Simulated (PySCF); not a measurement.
# Ways to converge the SCF of KN (triplet)

Aim: find out which solver settings change the answer for KN (triplet).

The runs use PySCF 2.14.0; each script names its method and basis.

3 further runs of the same task are left out: 3 that didn't finish.

### Step 1. The starting structure

KN (triplet): 2 atoms, charge 0, spin multiplicity 3.

Bond lengths: K1–N2 2.600 Å.

### Step 2. Base script

File input.py:

```python
from pyscf import gto, scf, mp

mol = gto.M(
    atom='K 0 0 0; N 0 0 2.6',
    basis='x2c-svpall',
    charge=0,
    spin=2,
    verbose=4,
)
mf = scf.UHF(mol)
mf = mf.sfx2c1e()
mf = mf.newton()
mf.kernel()
mp.MP2(mf, frozen=6).kernel()
mf.dip_moment()
print('orbital energies (hartree):', [e[max(0, n-3):n+3].round(4) for e, n in zip(mf.mo_energy, mol.nelec)])
```

The run is started by

```bash
$ OMP_NUM_THREADS=1 python input.py
```

The log of this run is left out.

In short: E(SCF) = -655.714700 Eh, 5 macro-iterations, E(MP2) − E(SCF) = -0.12016 Eh, ⟨S²⟩ = 2.966, μ = 2.81 D (of the SCF density).

⟨S²⟩ = 2.97 against 2.00 for a pure state: the determinant is spin-contaminated. The bond length is a typed value, not an optimised one. The triplet is typed in the script; nothing here shows that it is the ground state.

### Step 3. Cycle limit 8

Variant 1 changes cycle limit: 50 → 8.

input.py, as its differences from that of step 2:

```diff
@@ -11,2 +11,3 @@
 mf = mf.sfx2c1e()
+mf.max_cycle = 8
 mf = mf.newton()
```

The run is started by

```bash
$ OMP_NUM_THREADS=1 python input.py
```

The log of the run:

```text
PySCF version 2.14.0

[INPUT] verbose = 4
[INPUT] num. atoms = 2
[INPUT] num. electrons = 26
[INPUT] charge = 0
[INPUT] spin (= nelec alpha-beta = 2S) = 2
[INPUT] symmetry False subgroup None
[INPUT] Mole.unit = angstrom
[INPUT] Symbol           X                Y                Z      unit          X                Y                Z       unit  Magmom
[INPUT]  1 K      0.000000000000   0.000000000000   0.000000000000 AA    0.000000000000   0.000000000000   0.000000000000 Bohr   0.0
[INPUT]  2 N      0.000000000000   0.000000000000   2.600000000000 AA    0.000000000000   0.000000000000   4.913287923869 Bohr   0.0

nuclear repulsion = 27.0694496355231
number of shells = 6
number of NR pGTOs = 75
number of NR cGTOs = 38
basis = x2c-svpall
ecp = {}

******** <class 'pyscf.soscf.newton_ah.SecondOrdersfX2C1eUHF'> ********
method = SecondOrdersfX2C1eUHF
initial guess = minao
damping factor = 0
level_shift factor = 0
DIIS = <class 'pyscf.scf.diis.CDIIS'>
diis_start_cycle = 1
diis_space = 8
diis_damp = 0
SCF conv_tol = 1e-09
SCF conv_tol_grad = None
SCF max_cycles = 8
direct_scf = True
direct_scf_tol = 1e-13
number electrons alpha = 14  beta = 12

******** <class 'pyscf.x2c.sfx2c1e.SpinFreeX2CHelper'> ********
approx = 1e
xuncontract = 1
******** <class 'pyscf.x2c.sfx2c1e.sfX2C1eUHF'> Newton solver flags ********
SCF tol = 1e-09
conv_tol_grad = None
max. SCF cycles = 8
direct_scf = True
direct_scf_tol = 1e-13
max_cycle_inner = 12
max_stepsize = 0.05
ah_start_tol = 1e+09
ah_level_shift = 0
ah_conv_tol = 1e-12
ah_lindep = 1e-14
ah_start_cycle = 1
ah_max_cycle = 40
ah_grad_trust_region = 2.5
kf_interval = 4
kf_trust_region = 5
canonicalization = True
Set conv_tol_grad to 3.16228e-05
[... the frontier-level lines of each cycle are left out ...]

Initial guess E= -655.672482737146  |g|= 0.141408
macro= 0  E= -655.690003762346  delta_E= -0.017521  |g|= 0.0196029  3 KF 10 JK
macro= 1  E= -655.70565269436  delta_E= -0.0156489  |g|= 0.0526618  3 KF 20 JK
macro= 2  E= -655.71468904573  delta_E= -0.00903635  |g|= 0.011222  3 KF 10 JK
macro= 3  E= -655.714700207046  delta_E= -1.11613e-05  |g|= 0.000192714  2 KF 8 JK
macro= 4  E= -655.714700207046  delta_E= 1.13687e-13  |g|= 9.11739e-06  1 KF 2 JK
Canonicalize SCF orbitals
macro X = 5  E=-655.714700207046  |g|= 9.11739e-06  total 13 KF 56 JK
converged SCF energy = -655.714700207046  <S^2> = 2.966258  2S+1 = 3.5867858

******** <class 'pyscf.mp.ump2.UMP2'> ********
nocc = (np.int64(8), np.int64(6)), nmo = (32, 32)
frozen orbitals 6
E(UMP2) = -655.834864267349  E_corr = -0.120164060303162
E(SCS-UMP2) = -655.826611031331  E_corr = -0.11191082428506
E_corr(same-spin) = -0.0372531323985401
E_corr(oppo-spin) = -0.082910927904622
Dipole moment(X, Y, Z, Debye): -0.00000, -0.00000,  2.80646
orbital energies (hartree): [array([-0.6187, -0.6176, -0.6176,  0.0145,  0.0869,  0.0933]), array([-0.9495, -0.7596, -0.1391,  0.038 ,  0.0391,  0.0391])]
```

It took 2.1 s on 1 thread of Arm Neoverse N1, shared host.

Outcome: E(SCF) = -655.714700 Eh (no change), 5 macro-iterations, E(MP2) − E(SCF) = -0.12016 Eh, ⟨S²⟩ = 2.966, μ = 2.81 D (of the SCF density).

### Step 4. Level shift 0.1 hartree

Variant 2 changes level shift: none → 0.1 hartree.

input.py, as its differences from that of step 2:

```diff
@@ -11,2 +11,3 @@
 mf = mf.sfx2c1e()
+mf.level_shift = 0.1
 mf = mf.newton()
```

The run is started by

```bash
$ OMP_NUM_THREADS=1 python input.py
```

The log of the run:

```text
[... 24 set-up lines left out, the same as in an earlier log ...]
level_shift factor = 0.1
[... 6 set-up lines left out, the same as in an earlier log ...]
SCF max_cycles = 50
[... 10 set-up lines left out, the same as in an earlier log ...]
max. SCF cycles = 50
[... 21 set-up lines left out, the same as in an earlier log ...]
macro= 0  E= -655.690003762346  delta_E= -0.017521  |g|= 0.0196029  3 KF 10 JK
macro= 1  E= -655.70565269436  delta_E= -0.0156489  |g|= 0.0526618  3 KF 20 JK
macro= 2  E= -655.71468904573  delta_E= -0.00903635  |g|= 0.011222  3 KF 10 JK
macro= 3  E= -655.714700207046  delta_E= -1.11613e-05  |g|= 0.000192714  2 KF 8 JK
macro= 4  E= -655.714700207046  delta_E= 1.13687e-13  |g|= 9.11739e-06  1 KF 2 JK
Canonicalize SCF orbitals
macro X = 5  E=-655.714700207046  |g|= 9.11739e-06  total 13 KF 56 JK
converged SCF energy = -655.714700207046  <S^2> = 2.966258  2S+1 = 3.5867858

******** <class 'pyscf.mp.ump2.UMP2'> ********
nocc = (np.int64(8), np.int64(6)), nmo = (32, 32)
frozen orbitals 6
E(UMP2) = -655.834864267349  E_corr = -0.120164060303162
E(SCS-UMP2) = -655.826611031331  E_corr = -0.11191082428506
E_corr(same-spin) = -0.0372531323985401
E_corr(oppo-spin) = -0.082910927904622
Dipole moment(X, Y, Z, Debye): -0.00000, -0.00000,  2.80646
orbital energies (hartree): [array([-0.6187, -0.6176, -0.6176,  0.0145,  0.0869,  0.0933]), array([-0.9495, -0.7596, -0.1391,  0.038 ,  0.0391,  0.0391])]
```

It took 2.1 s on 1 thread of Arm Neoverse N1, shared host.

Result: E(SCF) = -655.714700 Eh (no change), 5 macro-iterations, E(MP2) − E(SCF) = -0.12016 Eh, ⟨S²⟩ = 2.966, μ = 2.81 D (of the SCF density).

### Step 5. Initial guess chk

Variant 3 changes initial guess: minao → chk.

input.py, as its differences from that of step 2:

```diff
@@ -11,2 +11,3 @@
 mf = mf.sfx2c1e()
+mf.init_guess = 'chk'
 mf = mf.newton()
```

The run is started by

```bash
$ OMP_NUM_THREADS=1 python input.py
```

The log of the run:

```text
[... 22 set-up lines left out, the same as in an earlier log ...]
initial guess = chk
[... 42 set-up lines left out, the same as in an earlier log ...]
macro= 0  E= -655.690003762346  delta_E= -0.017521  |g|= 0.0196029  3 KF 10 JK
macro= 1  E= -655.70565269436  delta_E= -0.0156489  |g|= 0.0526618  3 KF 20 JK
macro= 2  E= -655.71468904573  delta_E= -0.00903635  |g|= 0.011222  3 KF 10 JK
macro= 3  E= -655.714700207046  delta_E= -1.11613e-05  |g|= 0.000192714  2 KF 8 JK
macro= 4  E= -655.714700207046  delta_E= 1.13687e-13  |g|= 9.11739e-06  1 KF 2 JK
Canonicalize SCF orbitals
macro X = 5  E=-655.714700207046  |g|= 9.11739e-06  total 13 KF 56 JK
converged SCF energy = -655.714700207046  <S^2> = 2.966258  2S+1 = 3.5867858

******** <class 'pyscf.mp.ump2.UMP2'> ********
nocc = (np.int64(8), np.int64(6)), nmo = (32, 32)
frozen orbitals 6
E(UMP2) = -655.834864267349  E_corr = -0.120164060303162
E(SCS-UMP2) = -655.826611031331  E_corr = -0.11191082428506
E_corr(same-spin) = -0.0372531323985401
E_corr(oppo-spin) = -0.082910927904622
Dipole moment(X, Y, Z, Debye): -0.00000, -0.00000,  2.80646
orbital energies (hartree): [array([-0.6187, -0.6176, -0.6176,  0.0145,  0.0869,  0.0933]), array([-0.9495, -0.7596, -0.1391,  0.038 ,  0.0391,  0.0391])]
```

Run time: 2.2 s. Hardware: 1 thread of Arm Neoverse N1, shared host.

This run: E(SCF) = -655.714700 Eh (no change), 5 macro-iterations, E(MP2) − E(SCF) = -0.12016 Eh, ⟨S²⟩ = 2.966, μ = 2.81 D (of the SCF density).

### Step 6. Initial guess atom

Variant 4 changes initial guess: minao → atom.

input.py, as its differences from that of step 2:

```diff
@@ -11,2 +11,3 @@
 mf = mf.sfx2c1e()
+mf.init_guess = 'atom'
 mf = mf.newton()
```

The run is started by

```bash
$ OMP_NUM_THREADS=1 python input.py
```

The log of the run:

```text
[... 22 set-up lines left out, the same as in an earlier log ...]
initial guess = atom
[... 35 set-up lines left out, the same as in an earlier log ...]
Spherically averaged atomic HF for {'K', 'N'}
[... 1 set-up line left out, the same as in an earlier log ...]
******** <class 'pyscf.scf.atom_hf.AtomSphAverageRHF'> ********
method = AtomSphAverageRHF
[... 12 set-up lines left out, the same as in an earlier log ...]
atom = K
Set gradient conv threshold to 3.16228e-05
Initial guess from minao.
init E= -598.591334978712
cycle= 1 E= -598.606999055942  delta_E= -0.0157  |g|=    0  |ddm|= 0.615
cycle= 2 E= -598.607246386326  delta_E= -0.000247  |g|=    0  |ddm|= 0.144
cycle= 3 E= -598.607267781  delta_E= -2.14e-05  |g|=    0  |ddm|= 0.0513
cycle= 4 E= -598.607267844168  delta_E= -6.32e-08  |g|=    0  |ddm|= 0.00247
cycle= 5 E= -598.607267844292  delta_E= -1.23e-10  |g|=    0  |ddm|= 0.000118
Extra cycle  E= -598.607267844292  delta_E= -6.82e-13  |g|=    0  |ddm|= 6.06e-06
Atomic HF for atom  K  converged. SCF energy = -598.607267844292

******** <class 'pyscf.scf.atom_hf.AtomSphAverageRHF'> ********
method = AtomSphAverageRHF
initial guess = minao
damping factor = 0
level_shift factor = 0
DIIS = <class 'pyscf.scf.diis.CDIIS'>
diis_start_cycle = 1
diis_space = 8
diis_damp = 0
SCF conv_tol = 1e-09
SCF conv_tol_grad = None
SCF max_cycles = 50
direct_scf = True
direct_scf_tol = 1e-13
atom = N
Set gradient conv threshold to 3.16228e-05
Initial guess from minao.
init E= -53.7209628888437
cycle= 1 E= -53.7647764103746  delta_E= -0.0438  |g|=    0  |ddm|= 0.384
cycle= 2 E= -53.7694239509603  delta_E= -0.00465  |g|=    0  |ddm|= 0.182
cycle= 3 E= -53.7700951927082  delta_E= -0.000671  |g|=    0  |ddm|= 0.0402
cycle= 4 E= -53.7701008898023  delta_E= -5.7e-06  |g|=    0  |ddm|= 0.00791
cycle= 5 E= -53.7701008898778  delta_E= -7.55e-11  |g|=    0  |ddm|= 3.3e-05
Extra cycle  E= -53.7701008898798  delta_E= -1.97e-12  |g|=    0  |ddm|= 4.17e-06
Atomic HF for atom  N  converged. SCF energy = -53.7701008898798

[... the frontier-level lines of each cycle are left out ...]

Initial guess E= -655.651534992816  |g|= 0.232816
macro= 0  E= -655.689268845347  delta_E= -0.0377339  |g|= 0.0646052  3 KF 12 JK
macro= 1  E= -655.705688391282  delta_E= -0.0164195  |g|= 0.0451057  3 KF 21 JK
macro= 2  E= -655.714692490685  delta_E= -0.0090041  |g|= 0.00954095  3 KF 11 JK
macro= 3  E= -655.714700207132  delta_E= -7.71645e-06  |g|= 0.000168439  2 KF 8 JK
macro= 4  E= -655.714700207133  delta_E= -4.54747e-13  |g|= 4.284e-06  1 KF 2 JK
Canonicalize SCF orbitals
macro X = 5  E=-655.714700207133  |g|= 4.284e-06  total 13 KF 60 JK
converged SCF energy = -655.714700207133  <S^2> = 2.9662533  2S+1 = 3.5867831

******** <class 'pyscf.mp.ump2.UMP2'> ********
nocc = (np.int64(8), np.int64(6)), nmo = (32, 32)
frozen orbitals 6
E(UMP2) = -655.834864470983  E_corr = -0.120164263850839
E(SCS-UMP2) = -655.826611240119  E_corr = -0.111911032986392
E_corr(same-spin) = -0.0372531734245556
E_corr(oppo-spin) = -0.0829110904262832
Dipole moment(X, Y, Z, Debye): -0.00000, -0.00000,  2.80670
orbital energies (hartree): [array([-0.6187, -0.6176, -0.6176,  0.0145,  0.0869,  0.0933]), array([-0.9495, -0.7596, -0.1391,  0.038 ,  0.0391,  0.0391])]
```

Run time: 2.3 s. Hardware: 1 thread of Arm Neoverse N1, shared host.

This run: E(SCF) = -655.714700 Eh (no change), 5 macro-iterations, E(MP2) − E(SCF) = -0.12016 Eh, ⟨S²⟩ = 2.966, μ = 2.81 D (of the SCF density).

### Step 7. Convergence threshold 1e-13 hartree

Variant 5 changes convergence threshold: default → 1e-13 hartree.

input.py, as its differences from that of step 2:

```diff
@@ -11,2 +11,3 @@
 mf = mf.sfx2c1e()
+mf.conv_tol = 1e-13
 mf = mf.newton()
```

The run is started by

```bash
$ OMP_NUM_THREADS=1 python input.py
```

The log of the run:

```text
[... 29 set-up lines left out, the same as in an earlier log ...]
SCF conv_tol = 1e-13
[... 10 set-up lines left out, the same as in an earlier log ...]
SCF tol = 1e-13
[... 16 set-up lines left out, the same as in an earlier log ...]
Set conv_tol_grad to 3.16228e-07
[... 6 set-up lines left out, the same as in an earlier log ...]
macro= 0  E= -655.690003762346  delta_E= -0.017521  |g|= 0.0196029  3 KF 10 JK
macro= 1  E= -655.70565269436  delta_E= -0.0156489  |g|= 0.0526618  3 KF 20 JK
macro= 2  E= -655.71468904573  delta_E= -0.00903635  |g|= 0.011222  3 KF 10 JK
macro= 3  E= -655.714700207154  delta_E= -1.11614e-05  |g|= 3.65899e-06  3 KF 13 JK
macro= 4  E= -655.714700207153  delta_E= 3.41061e-13  |g|= 6.6793e-08  1 KF 2 JK
macro= 5  E= -655.714700207153  delta_E= 0  |g|= 6.51673e-08  1 KF 2 JK
Canonicalize SCF orbitals
macro X = 6  E=-655.714700207153  |g|= 6.51673e-08  total 15 KF 64 JK
converged SCF energy = -655.714700207153  <S^2> = 2.9662531  2S+1 = 3.586783

******** <class 'pyscf.mp.ump2.UMP2'> ********
nocc = (np.int64(8), np.int64(6)), nmo = (32, 32)
frozen orbitals 6
E(UMP2) = -655.834864457152  E_corr = -0.12016424999831
E(SCS-UMP2) = -655.826611226421  E_corr = -0.111911019267309
E_corr(same-spin) = -0.0372531700738417
E_corr(oppo-spin) = -0.0829110799244681
Dipole moment(X, Y, Z, Debye): -0.00000, -0.00000,  2.80663
orbital energies (hartree): [array([-0.6187, -0.6176, -0.6176,  0.0145,  0.0869,  0.0933]), array([-0.9495, -0.7596, -0.1391,  0.038 ,  0.0391,  0.0391])]
```

Wall time 2.2 s (1 thread of Arm Neoverse N1, shared host).

Outcome: E(SCF) = -655.714700 Eh (no change), 6 macro-iterations, E(MP2) − E(SCF) = -0.12016 Eh, ⟨S²⟩ = 2.966, μ = 2.81 D (of the SCF density).

### Step 8. Comparison

```csv
run,E(SCF) (hartree),from base (eV),cycles,"gap, α spin (eV)",SCF dipole (D),after the SCF
base,-655.714700,0,5 macro,17.20,2.81,"MP2 correlation -3.270 eV, core frozen"
cycle limit 8,-655.714700,0.0000,5 macro,17.20,2.81,"MP2 correlation -3.270 eV, core frozen"
level shift 0.1 hartree,-655.714700,0.0000,5 macro,17.20,2.81,"MP2 correlation -3.270 eV, core frozen"
initial guess chk,-655.714700,0.0000,5 macro,17.20,2.81,"MP2 correlation -3.270 eV, core frozen"
initial guess atom,-655.714700,0.0000,5 macro,17.20,2.81,"MP2 correlation -3.270 eV, core frozen"
convergence threshold 1e-13 hartree,-655.714700,0.0000,6 macro,17.20,2.81,"MP2 correlation -3.270 eV, core frozen"
```

Wall time on 1 thread of Arm Neoverse N1, shared host, start-up included: base 2.2 s; cycle limit 8 2.1 s; level shift 0.1 hartree 2.1 s; initial guess chk 2.2 s; initial guess atom 2.3 s; convergence threshold 1e-13 hartree 2.2 s.

Distance from each run's final energy (log10 hartree) by cycle:

```csv
run,cycle 1,cycle 2,cycle 3,cycle 5,cycle 8,cycle 12
base,-1.6,-2.0,-5.0,< -11,done,done
cycle limit 8,-1.6,-2.0,-5.0,< -11,done,done
level shift 0.1 hartree,-1.6,-2.0,-5.0,< -11,done,done
initial guess chk,-1.6,-2.0,-5.0,< -11,done,done
initial guess atom,-1.6,-2.0,-5.1,< -11,done,done
convergence threshold 1e-13 hartree,-1.6,-2.0,-5.0,< -11,done,done
```

What this shows: The SCF energy stays the same, to the digits that matter, with cycle limit 8 or level shift 0.1 hartree or initial guess chk or initial guess atom or convergence threshold 1e-13 hartree. PySCF falls back to minao for a guess that it doesn't know or can't read, so that run repeats the base. The cycles with level shift 0.1 hartree repeat those of the base digit for digit, so the setting never acted.
